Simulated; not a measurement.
# Li2Se (Fm-3m): how far a G0W0 gap depends on its settings

Aim: test how the G0W0 gap of Li2Se (antifluorite) moves with the number of bands, the screening cutoff and the other choices.

Code: the unnamed code. G0W0, plane waves. Calculated at 0 K for a non-magnetic cell.

## Step 1: The cell

The cell was relaxed beforehand with r2SCAN.

The symmetry is Fm-3m (No. 225, cubic); conventional cell a = 5.987 Å, 17.88 Å³ an atom. Around Se lie 8 Li at 2.59 Å; around Li lie 4 Se at 2.59 Å.

As a file:

```
Se Li
1.0
     0.00000    2.99352    2.99352
     2.99352    0.00000    2.99352
     2.99352    2.99352    0.00000
Se Li
1 2
Direct
  0.00000 0.00000 0.00000
  0.25000 0.25000 0.25000
  0.75000 0.75000 0.75000
```

## Step 2: From HSE06, 15 empty bands, 60 eV

Input file input.yaml:

```yaml
crystal:
  lattice:
    - [0.0, 2.9935210614, 2.9935210614]
    - [2.9935210614, 0.0, 2.9935210614]
    - [2.9935210614, 2.9935210614, 0.0]
  atoms:
    - { symbol: Se, position: [0.0, 0.0, 0.0] }
    - { symbol: Li, position: [0.25, 0.25, 0.25] }
    - { symbol: Li, position: [0.75, 0.75, 0.75] }
kpoints:
  mp_grid: { grid: [4, 4, 4] }
hamiltonian:
  xc: hse06
scf:
  occupations: { method: fixed }
gw:
  n_empty_bands: 15
  ecut_chi: 60
  qp_bands: [v1, c1]
  qp_kpoints: band_edges
  screening: { model: contour_deformation }
```

Started as:

```
dft run input.yaml --threads 4 --pin off --max-ram 3686MiB --backend cpu --events-out ev --progress --plain --runs-dir out
```

The program printed:

```text
Warning: RAYON_NUM_THREADS=4 ignored (pool sized by the plan → 4); use --threads N
Engine: dft, aarch64-unknown-linux-gnu
Pseudopotentials: kind: paw
Pseudopotential: Se, paw, valence charge 16, recommended cutoff 420 eV (normal), Se.paw
Pseudopotential: Li, paw, valence charge 3, recommended cutoff 420 eV (normal), Li.paw
Functional definition: HSE06
  parameter a = 0.25
  parameter omega = 0.11/bohr
  exchange = pbe_x - a*pbe_x_sr(omega) + a*exact_x_sr(omega)
  correlation = pbe_c
davidson cushion auto → on  (no smearing: the cushion is to keep the highest requested band from converging to the state above it; pin scf.eigensolver.cushion to override)
Crystal: 3 atoms, lattice volume = 53.651 Å³
Basis set: ecut = 420 eV, 1067 PW (Γ)
Bands: 15, of which v1, the nominal top of the filled ones, is band 11 counted from 1 (10 counted from 0)
Symmetry: 48 space group operations
Space group: Fm-3m (ITA 225), of the structure as read, at distance tolerance 3.8e-5 Å
k-points: 8 of 64
Non-local potential: Se, projectors of the file, l = 0: 2, l = 1: 2, l = 2: 3, l = 3: 1
Non-local potential: Li, projectors of the file, l = 0: 3, l = 1: 2, l = 2: 1
PAW form: soft (Blöchl's): semilocal exchange-correlation on the pseudo side does not see the compensation charge
PAW frozen core: Se, regenerated for the run's functional, and the local potential with it (the file was generated under x = pbe(κ = 0.804, μ = 0.2195149727645171), c = pbe(β = 0.06672455060314922))
PAW one-centre angular grid: Se, 590 points (default); XC on 64 Gauss nodes
PAW one-centre angular grid: Li, 110 points (default); XC on 96 Gauss nodes
Initial density: superposition of atomic densities (neutral atoms: chi_scale 0, normalization atom), corrected by the library's trained network
Initial wavefunctions: pseudopotential atomic-orbital guess
Functional: x = pbe(κ = 0.804, μ = 0.2195149727645171), c = pbe(β = 0.06672455060314922), warm-up for x = pbe(κ = 0.804, μ = 0.2195149727645171) + 0.25 (exact − pbe) at short range (hse, ω = 0.20786987370883472 Å⁻¹), c = pbe(β = 0.06672455060314922); HSE06 as pw.x's `hse` composes it (authors' and Libxc's form: `xc: wpbeh`)
SCF iter   1: F=—  HF=-5882.253717 eV  |F-HF|=—  |Δ(HF+E_count)|=         —  Δρ=2.62e-4  dr2=1.86e-5  ethr=1.77e-3  ⟨swp⟩=2.2  Hψ=825  notcnv=0
preconditioner: auto → none  [insulator: Δε(μ)=2.973 eV  Ē_g=10.406 eV  n_scr=14 (ndim 8)  ℏωp=14.3 eV  f_vac=0.048]
SCF iter   2: F=-5882.253691 eV  HF=-5882.253682 eV  |F-HF|=9.02e-6  |Δ(HF+E_count)|=   3.58e-5  Δρ=1.31e-4  dr2=5.87e-6  ethr=8.45e-8  ⟨swp⟩=5.5  Hψ=478  notcnv=0  defer=6
SCF 1 stopped early in 2 iterations: F = -5882.253691 eV  dr2 = 5.87e-6
Initial density: handed on by an earlier stage of this run
Initial wavefunctions: those handed on with the density
Functional: x = pbe(κ = 0.804, μ = 0.2195149727645171) + 0.25 (exact − pbe) at short range (hse, ω = 0.20786987370883472 Å⁻¹), c = pbe(β = 0.06672455060314922); HSE06 as pw.x's `hse` composes it (authors' and Libxc's form: `xc: wpbeh`)
Exchange kernel: α = 0.2500, screened, ω = 0.2079 Å⁻¹, Wigner–Seitz truncation, v(0) = 1033.7811 eV·Å³, q-mesh 4×4×4, nearest image of the exchange supercell L = 16.93 Å, pair-density grid 15×15×15, without the augmentation charges, whose exchange is taken in its separable form by FFT convolution over the k-point mesh (sized by the pseudopotential files, 24×24×24 at the most), smooth part of the exact exchange by density-matrix convolution
Frozen-core exchange: fock
SCF iter   1: F=—  HF=-5884.126623 eV  |F-HF|=—  |Δ(HF+E_count)|=         —  Δρ=2.41e-3  dr2=2.52e-3  ethr=2.67e-7  ⟨swp⟩=6.9  Hψ=638  notcnv=0
preconditioner: auto → none  [insulator: Δε(μ)=3.812 eV  Ē_g=11.802 eV  n_scr=14 (ndim 8)  ℏωp=14.3 eV  f_vac=0.048]
SCF iter   2: F=—  HF=-5884.122030 eV  |F-HF|=—  |Δ(HF+E_count)|=   4.59e-3  Δρ=1.51e-3  dr2=6.96e-4  ethr=2.67e-7  ⟨swp⟩=4.1  Hψ=504  notcnv=0
SCF iter   3: F=—  HF=-5884.121936 eV  |F-HF|=—  |Δ(HF+E_count)|=   9.35e-5  Δρ=5.49e-4  dr2=2.39e-4  ethr=2.67e-7  ⟨swp⟩=3.0  Hψ=352  notcnv=0
SCF iter   4: F=—  HF=-5884.124839 eV  |F-HF|=—  |Δ(HF+E_count)|=   2.90e-3  Δρ=3.10e-4  dr2=2.81e-5  ethr=2.67e-7  ⟨swp⟩=4.0  Hψ=471  notcnv=0
iter 5 solved again at ethr=2.49e-9 eV; its pass at ethr=1.22e-7 eV (dr2=5.48e-7 eV) is discarded
SCF iter   5: F=-5884.124828 eV  HF=-5884.124828 eV  |F-HF|=1.37e-7  |Δ(HF+E_count)|=   1.16e-5  Δρ=3.56e-5  dr2=1.71e-6  ethr=2.49e-9  ⟨swp⟩=3.1  Hψ=638  notcnv=0
SCF 2 stopped early in 5 iterations: F = -5884.124828 eV  dr2 = 1.71e-6
hybrid outer 1: dexx = +3.260e-3 eV, tail = 4.58e-5 eV
Exchange kernel: α = 0.2500, screened, ω = 0.2079 Å⁻¹, Wigner–Seitz truncation, v(0) = 1033.7811 eV·Å³, q-mesh 4×4×4, nearest image of the exchange supercell L = 16.93 Å, pair-density grid 15×15×15, without the augmentation charges, whose exchange is taken in its separable form by FFT convolution over the k-point mesh (sized by the pseudopotential files, 24×24×24 at the most), smooth part of the exact exchange by density-matrix convolution
Frozen-core exchange: fock
SCF iter   1: F=—  HF=-5884.124993 eV  |F-HF|=—  |Δ(HF+E_count)|=         —  Δρ=3.50e-5  dr2=3.43e-7  ethr=1.04e-6  ⟨swp⟩=2.0  Hψ=272  notcnv=0
preconditioner: auto → none  [insulator: Δε(μ)=3.817 eV  Ē_g=11.792 eV  n_scr=14 (ndim 8)  ℏωp=14.3 eV  f_vac=0.054]
iter 2 solved again at ethr=1.19e-10 eV; its pass at ethr=1.38e-9 eV (dr2=2.61e-8 eV) is discarded
SCF iter   2: F=-5884.124994 eV  HF=-5884.124994 eV  |F-HF|=6.79e-9  |Δ(HF+E_count)|=   5.05e-7  Δρ=1.23e-5  dr2=6.47e-8  ethr=1.19e-10  ⟨swp⟩=2.0  Hψ=747  notcnv=0
SCF 3 converged in 2 iterations: F = -5884.124994 eV  dr2 = 6.47e-8
hybrid outer 2: dexx = +4.747e-7 eV, tail = 2.08e-7 eV, Δε = 2.04e-3 eV (about 2.68e-4 eV left of the loop's levels)
NSCF: frozen V_eff on 8 k-points
Exchange-term sweep: 0 of 8 (spin, k) points
Exchange-term sweep: 1 of 8 (spin, k) points
Exchange-term sweep: 2 of 8 (spin, k) points
Exchange-term sweep: 3 of 8 (spin, k) points
Exchange-term sweep: 4 of 8 (spin, k) points
Exchange-term sweep: 5 of 8 (spin, k) points
Exchange-term sweep: 6 of 8 (spin, k) points
Exchange-term sweep: 7 of 8 (spin, k) points
Exchange-term sweep: 8 of 8 (spin, k) points
G₀W₀ screening: q 1/8
G₀W₀ screening: q 2/8 (q-point 5)
G₀W₀ screening: q 3/8 (q-point 6)
G₀W₀ screening: q 4/8 (q-point 2)
G₀W₀ screening: q 5/8 (q-point 4)
G₀W₀ screening: q 6/8 (q-point 8)
G₀W₀ screening: q 7/8 (q-point 3)
G₀W₀ screening: q 8/8 (q-point 7)
G₀W₀ self-energy: k 1/5
G₀W₀ self-energy: k 2/5
G₀W₀ self-energy: k 3/5
G₀W₀ self-energy: k 4/5
G₀W₀ self-energy: k 5/5
NSCF: frozen V_eff on 1 k-points
hybrid SCF converged: 2 outer / 7 inner (+2 warm-up), last move |dexx| = 4.75e-7 eV, tail = 2.08e-7 eV
Stability not checked: this state was not tested for a lower state beside it, because the functional holds exact exchange (a hybrid, or Hartree-Fock), whose exchange loop this test does not read (fock_operator; see scf.lower_state_search)
Free energy (F): -5884.124994 eV
Frozen-core exchange: fock
Harris-Foulkes:  -5884.124994 eV  (|F-HF|=6.79e-9)
Internal energy: -5884.124994 eV  (E = F + TS)
E sigma→0 (E₀):  -5884.124994 eV
Fermi energy:    2.843935 eV
--- Per-component energies (eV) ---
  E_band       = -653.233930
  E_kinetic    = 163.848618
  E_local      = -3012.144903  (includes V_loc(G=0)·N_el)
  E_nonlocal   = -663.507951
  E_hartree    = 1428.381213
  E_xc         = -102.718950
  E_vxc        = -102.927703  (∫ρ·V_xc dr)
  E_exx        = -91.319557  (= α·E_x^exact, valence–valence)
  E_paw        = -1886.113912  (= ΣΔE_a)
  E_vpaw       = 287.375274  (= ΣTr[D̂ρ^β])
  E_aug_tail   = -0.000424  (compensation charges beyond the density's cutoff)
  E_ewald      = -1719.478150
  E_core_change = -1.070980  (= ΣΔE_core)
  E_smearing   = -0.000000  (= −TS)
  E_closure    = -0.000000  (closes the sum)
  Σ components = -5884.124994   (vs F -5884.124994, Δ=9.09e-13)
--- Band table (eV; the first three rows and the last of 8) ---
  k-point 0: bands = ["-46.3144", "-46.3144", "-46.3144", "-46.3108", "-46.3108", "-44.9071", "-44.8812", "-9.6229", "2.8439", "2.8439", "2.8439", "7.2313", "9.5074"]
  k-point 1: bands = ["-46.3148", "-46.3144", "-46.3144", "-46.3108", "-46.3108", "-44.9030", "-44.8843", "-9.4185", "0.9415", "2.5313", "2.5313", "8.4136", "10.0707"]
  k-point 2: bands = ["-46.3151", "-46.3144", "-46.3144", "-46.3107", "-46.3107", "-44.8937", "-44.8925", "-9.1878", "-0.3546", "2.2710", "2.2710", "9.0207", "9.8287"]
  k-point 7: bands = ["-46.3148", "-46.3148", "-46.3143", "-46.3107", "-46.3107", "-44.8928", "-44.8928", "-9.0472", "0.7489", "0.7489", "0.9582", "8.9147", "10.3783"]
  guard bands above this table: 2 of the run's 15 bands. The solve was not asked for them (output.publish_guard_bands: true or output.eigenvalues: true publishes all)
--- G₀W₀: contour deformation, 5 samples at zero and on the imaginary axis and 2 off it, 64 q-points, 15 empty bands' worth ---
  eigenvalues of the whole cell's RPA ε∞ on this k-mesh (on a slab, of 1 + 4πα/V) = 3.5809, 3.5809, 3.5809; static W/v taken at q = 0 is 0.279261
  bands read: the sum over 26 bands ends inside a degenerate multiplet in 4 slots, whose members it reads at an even weight; the widest, k=0: bands 26 to 28 (counted from 1) at 1/3 each
  gw.qp_kpoints: band_edges: 5 of 8 stored k-points solved, in 1 pass; an edge of the gap read off the rows below is read off those points alone
    valence top: of the k-points left out ik 5 came nearest to being solved in a further pass, in band 11 (counted from 1, as in the quasiparticle table): it holds the edge there only if its correction is more favourable than any solved in that band by at least 0.608 eV; those differ by 0.197 eV
    conduction bottom: of the k-points left out ik 4 came nearest to being solved in a further pass, in band 12 (counted from 1, as in the quasiparticle table): it holds the edge there only if its correction is more favourable than any solved in that band by at least 1.529 eV; those differ by 0.279 eV
    ik  band        ε_KS         Σx   Σc(E_QP)       V_xc       Z   E_QP_lin       E_QP  E_QP is
     0    11      2.8439   -17.2734     2.3140   -15.0246  0.8144     2.9092     2.9092  root
     0    12      7.2313    -5.6456    -2.9378    -9.3843  0.8355     8.0384     8.0322  root
     1    11      2.5313   -16.9797     2.3357   -14.6674  0.8121     2.5548     2.5548  root
     1    12      8.4136    -5.4544    -2.9976    -9.3620  0.8318     9.3323     9.3237  root
     2    11      2.2710   -16.8362     2.3782   -14.4478  0.8096     2.2608     2.2608  root
     2    12      9.0207    -5.3553    -3.0540    -9.3734  0.8309     9.9948     9.9849  root
     3    11      1.9461   -16.4038     2.3826   -13.9637  0.8074     1.8885     1.8886  root
     3    12      8.0382    -4.6241    -2.8907    -8.3280  0.8343     8.8580     8.8514  root
     6    11      1.2762   -16.0836     2.5042   -13.4473  0.8006     1.1440     1.1442  root
     6    12      6.6613    -3.7365    -2.7063    -7.1275  0.8413     7.3500     7.3460  root
```

Wall time 18 s (4 threads of Arm Neoverse N1, shared host); peak memory 0.7 GiB.

With 15 empty bands and 60 eV for the screening, the 4×4×4 mesh shows 3.82 eV for HSE06 and 4.44 eV for the quasiparticles (+0.62 eV). The renormalisation factors Z of the two edge bands lie between 0.80 and 0.84.

## Step 3: From LDA, 8 empty bands, 80 eV

input.yaml: that of step 2 with these lines changed.

```diff
@@ -12,3 +12,3 @@
 hamiltonian:
-  xc: hse06
+  xc: lda
 scf:
@@ -16,4 +16,4 @@
 gw:
-  n_empty_bands: 15
-  ecut_chi: 60
+  n_empty_bands: 8
+  ecut_chi: 80
   qp_bands: [v1, c1]
```

Started as:

```
dft run input.yaml --threads 4 --pin off --max-ram 3686MiB --backend cpu --events-out ev --progress --plain --runs-dir out
```

The program printed (excerpt; [...] marks lines left out):

```text
Warning: RAYON_NUM_THREADS=4 ignored (pool sized by the plan → 4); use --threads N
[...]
Pseudopotentials: kind: paw
Pseudopotential: Se, paw, valence charge 16, recommended cutoff 420 eV (normal), Se.paw
Pseudopotential: Li, paw, valence charge 3, recommended cutoff 420 eV (normal), Li.paw
Functional definition: SPW92
[...]
Crystal: 3 atoms, lattice volume = 53.651 Å³
Basis set: ecut = 420 eV, 1067 PW (Γ)
Bands: 15, of which v1, the nominal top of the filled ones, is band 11 counted from 1 (10 counted from 0)
Symmetry: 48 space group operations
Space group: Fm-3m (ITA 225), of the structure as read, at distance tolerance 3.8e-5 Å
k-points: 8 of 64
[...]
SCF iter   1: F=—  HF=-5790.435192 eV  |F-HF|=—  |Δ(HF+E_count)|=         —  Δρ=5.43e-3  dr2=5.60e-3  ethr=1.77e-3  ⟨swp⟩=4.1  Hψ=523  notcnv=0  defer=6
[...]
    ik  band        ε_KS         Σx   Σc(E_QP)       V_xc       Z   E_QP_lin       E_QP  E_QP is
     0    11      3.2544   -17.3241     2.7077   -14.7075  0.7903     3.3454     3.3456  root
     0    12      6.4751    -5.8897    -2.8764   -10.2183  0.8146     7.9569     7.9273  root
     1    11      2.9537   -16.9804     2.7285   -14.2851  0.7871     2.9869     2.9870  root
     1    12      7.6340    -5.7051    -2.9463   -10.2712  0.8116     9.2955     9.2538  root
     2    11      2.7109   -16.8317     2.7806   -14.0336  0.7839     2.6934     2.6934  root
     2    12      8.2462    -5.5091    -3.0352   -10.2098  0.8109     9.9578     9.9116  root
     3    11      2.3933   -16.3286     2.7713   -13.4732  0.7806     2.3091     2.3092  root
     3    12      7.3228    -4.9377    -2.8094    -9.2651  0.8152     8.8759     8.8408  root
     6    11      1.7716   -16.0031     2.9128   -12.8858  0.7713     1.5664     1.5671  root
     6    12      6.0521    -3.8831    -2.6350    -7.8062  0.8225     7.3610     7.3401  root
```

Wall time 2.4 s (4 threads of Arm Neoverse N1, shared host); peak memory 0.28 GiB.

The run ends with 3.99 eV on its mesh, which is not to be quoted. So few empty bands can't build the screening or the self-energy.

## Step 4: From PBE, 45 empty bands, 120 eV

input.yaml: that of step 3 with these lines changed.

```diff
@@ -12,3 +12,3 @@
 hamiltonian:
-  xc: lda
+  xc: pbe
 scf:
@@ -16,4 +16,4 @@
 gw:
-  n_empty_bands: 8
-  ecut_chi: 80
+  n_empty_bands: 45
+  ecut_chi: 120
   qp_bands: [v1, c1]
```

Started as:

```
dft run input.yaml --threads 4 --pin off --max-ram 3686MiB --backend cpu --events-out ev --progress --plain --runs-dir out
```

The program printed:

```text
Warning: RAYON_NUM_THREADS=4 ignored (pool sized by the plan → 4); use --threads N
Engine: dft, aarch64-unknown-linux-gnu
Pseudopotentials: kind: paw
Pseudopotential: Se, paw, valence charge 16, recommended cutoff 420 eV (normal), Se.paw
Pseudopotential: Li, paw, valence charge 3, recommended cutoff 420 eV (normal), Li.paw
Functional definition: PBE
  parameter kappa = 0.804
  parameter beta = 0.06672455060314922
  exchange = pbe_x(kappa = kappa, mu = beta*pi^2/3)
  correlation = pbe_c(beta = beta)
Crystal: 3 atoms, lattice volume = 53.651 Å³
Basis set: ecut = 420 eV, 1067 PW (Γ)
Bands: 15, of which v1, the nominal top of the filled ones, is band 11 counted from 1 (10 counted from 0)
Symmetry: 48 space group operations
Space group: Fm-3m (ITA 225), of the structure as read, at distance tolerance 3.8e-5 Å
k-points: 8 of 64
Non-local potential: Se, projectors of the file, l = 0: 2, l = 1: 2, l = 2: 3, l = 3: 1
Non-local potential: Li, projectors of the file, l = 0: 3, l = 1: 2, l = 2: 1
PAW form: soft (Blöchl's): semilocal exchange-correlation on the pseudo side does not see the compensation charge
PAW one-centre angular grid: Se, 590 points (default); XC on 64 Gauss nodes
PAW one-centre angular grid: Li, 110 points (default); XC on 64 Gauss nodes
Initial density: superposition of atomic densities (neutral atoms: chi_scale 0, normalization atom), corrected by the library's trained network
Initial wavefunctions: pseudopotential atomic-orbital guess
Functional: x = pbe(κ = 0.804, μ = 0.2195149727645171), c = pbe(β = 0.06672455060314922)
SCF iter   1: F=—  HF=-5882.254103 eV  |F-HF|=—  |Δ(HF+E_count)|=         —  Δρ=6.26e-4  dr2=3.34e-4  ethr=1.77e-3  ⟨swp⟩=4.1  Hψ=499  notcnv=0  defer=5
preconditioner: auto → none  [insulator: Δε(μ)=2.978 eV  Ē_g=10.396 eV  n_scr=14 (ndim 8)  ℏωp=14.3 eV  f_vac=0.048  ε∞_Penn≈2.9]
SCF iter   2: F=—  HF=-5882.253825 eV  |F-HF|=—  |Δ(HF+E_count)|=   2.78e-4  Δρ=3.93e-4  dr2=1.20e-4  ethr=1.52e-6  ⟨swp⟩=2.0  Hψ=292  notcnv=0  defer=12
SCF iter   3: F=—  HF=-5882.253773 eV  |F-HF|=—  |Δ(HF+E_count)|=   5.26e-5  Δρ=1.61e-4  dr2=1.30e-5  ethr=5.47e-7  ⟨swp⟩=3.0  Hψ=210  notcnv=0  defer=7
SCF iter   4: F=—  HF=-5882.253779 eV  |F-HF|=—  |Δ(HF+E_count)|=   6.27e-6  Δρ=7.56e-5  dr2=4.89e-6  ethr=5.90e-8  ⟨swp⟩=2.0  Hψ=208  notcnv=0  defer=4
SCF iter   5: F=—  HF=-5882.253777 eV  |F-HF|=—  |Δ(HF+E_count)|=   1.53e-6  Δρ=3.37e-5  dr2=9.56e-7  ethr=2.22e-8  ⟨swp⟩=2.1  Hψ=153  notcnv=0  defer=4
SCF iter   6: F=-5882.253777 eV  HF=-5882.253777 eV  |F-HF|=8.19e-8  |Δ(HF+E_count)|=   3.79e-7  Δρ=9.01e-6  dr2=7.11e-8  ethr=4.55e-10  ⟨swp⟩=3.6  Hψ=495  notcnv=0
SCF 1 converged in 6 iterations: F = -5882.253777 eV  dr2 = 7.11e-8
NSCF: frozen V_eff on 8 k-points
G₀W₀ screening: q 1/8
G₀W₀ screening: q 2/8 (q-point 5)
G₀W₀ screening: q 3/8 (q-point 6)
G₀W₀ screening: q 4/8 (q-point 2)
G₀W₀ screening: q 5/8 (q-point 4)
G₀W₀ screening: q 6/8 (q-point 8)
G₀W₀ screening: q 7/8 (q-point 3)
G₀W₀ screening: q 8/8 (q-point 7)
G₀W₀ self-energy: k 1/5
G₀W₀ self-energy: k 2/5
G₀W₀ self-energy: k 3/5
G₀W₀ self-energy: k 4/5
G₀W₀ self-energy: k 5/5
NSCF: frozen V_eff on 1 k-points
SCF converged after 6 iterations
Free energy (F): -5882.253777 eV
Harris-Foulkes:  -5882.253777 eV  (|F-HF|=8.19e-8)
Internal energy: -5882.253777 eV  (E = F + TS)
E sigma→0 (E₀):  -5882.253777 eV
Fermi energy:    3.486773 eV
--- Per-component energies (eV) ---
  E_band       = -588.446525
  E_kinetic    = 164.438209
  E_local      = -3011.818237  (includes V_loc(G=0)·N_el)
  E_nonlocal   = -662.896716
  E_hartree    = 1427.681995
  E_xc         = -127.221716
  E_vxc        = -127.905244  (∫ρ·V_xc dr)
  E_paw        = -1952.958740  (= ΣΔE_a)
  E_vpaw       = 194.388124  (= ΣTr[D̂ρ^β])
  E_aug_tail   = -0.000422  (compensation charges beyond the density's cutoff)
  E_ewald      = -1719.478150
  E_smearing   = -0.000000  (= −TS)
  E_closure    = -0.000000  (closes the sum)
  Σ components = -5882.253777   (vs F -5882.253777, Δ=0.00e0)
--- Band table (eV; the first three rows and the last of 8) ---
  k-point 0: bands = ["-42.0955", "-42.0955", "-42.0955", "-42.0912", "-42.0912", "-41.2095", "-41.1849", "-7.9279", "3.4868", "3.4868", "3.4868", "6.9023", "9.1142", "9.1142", "9.1142"]
  k-point 1: bands = ["-42.0960", "-42.0954", "-42.0954", "-42.0912", "-42.0912", "-41.2056", "-41.1878", "-7.7533", "1.7126", "3.1934", "3.1934", "8.0417", "9.6593", "9.6593", "10.3986"]
  k-point 2: bands = ["-42.0965", "-42.0954", "-42.0954", "-42.0912", "-42.0912", "-41.1968", "-41.1956", "-7.5577", "0.5550", "2.9547", "2.9547", "8.6217", "9.4534", "9.4534", "11.4679"]
  k-point 7: bands = ["-42.0961", "-42.0961", "-42.0953", "-42.0913", "-42.0912", "-41.1958", "-41.1958", "-7.4384", "1.5675", "1.5675", "1.7122", "8.6510", "9.8949", "11.5512", "11.5512"]
--- G₀W₀: contour deformation, 6 samples at zero and on the imaginary axis and 2 off it, 64 q-points, 45 empty bands' worth ---
  eigenvalues of the whole cell's RPA ε∞ on this k-mesh (on a slab, of 1 + 4πα/V) = 4.2357, 4.2357, 4.2357; static W/v taken at q = 0 is 0.236087
  bands read: the sum over 56 bands ends inside a degenerate multiplet in 3 slots, whose members it reads at an even weight; the widest, k=0: bands 55 to 57 (counted from 1) at 2/3 each
  gw.qp_kpoints: band_edges: 5 of 8 stored k-points solved, in 1 pass; an edge of the gap read off the rows below is read off those points alone
    valence top: of the k-points left out ik 5 came nearest to being solved in a further pass, in band 11 (counted from 1, as in the quasiparticle table): it holds the edge there only if its correction is more favourable than any solved in that band by at least 0.569 eV; those differ by 0.179 eV
    conduction bottom: of the k-points left out ik 4 came nearest to being solved in a further pass, in band 12 (counted from 1, as in the quasiparticle table): it holds the edge there only if its correction is more favourable than any solved in that band by at least 1.450 eV; those differ by 0.321 eV
    ik  band        ε_KS         Σx   Σc(E_QP)       V_xc       Z   E_QP_lin       E_QP  E_QP is
     0    11      3.4868   -17.2994     2.0873   -14.4278  0.7804     2.6944     2.7025  root
     0    12      6.9023    -5.8258    -3.3770    -9.8004  0.8091     7.5040     7.4998  root
     1    11      3.1934   -16.9748     2.1362   -14.0189  0.7782     2.3645     2.3737  root
     1    12      8.0417    -5.6378    -3.5282    -9.8529  0.8037     8.7348     8.7286  root
     2    11      2.9547   -16.8305     2.2068   -13.7710  0.7758     2.0916     2.1021  root
     2    12      8.6217    -5.4728    -3.6385    -9.8445  0.8020     9.3622     9.3549  root
     3    11      2.6461   -16.3513     2.2366   -13.2259  0.7738     1.7455     1.7573  root
     3    12      7.7330    -4.8626    -3.3947    -8.8226  0.8064     8.3024     8.2984  root
     6    11      2.0338   -16.0317     2.4271   -12.6415  0.7667     1.0549     1.0708  root
     6    12      6.4562    -3.8559    -3.1431    -7.4109  0.8153     6.8699     6.8681  root
```

It took 4.5 s on 4 threads of Arm Neoverse N1, shared host; peak memory 0.32 GiB.

With 45 empty bands and 120 eV for the screening, the 4×4×4 mesh shows 2.97 eV for PBE and 4.17 eV for the quasiparticles (+1.20 eV). The renormalisation factors Z of the two edge bands lie between 0.77 and 0.82.

(Part 1 of 2 ends here.)
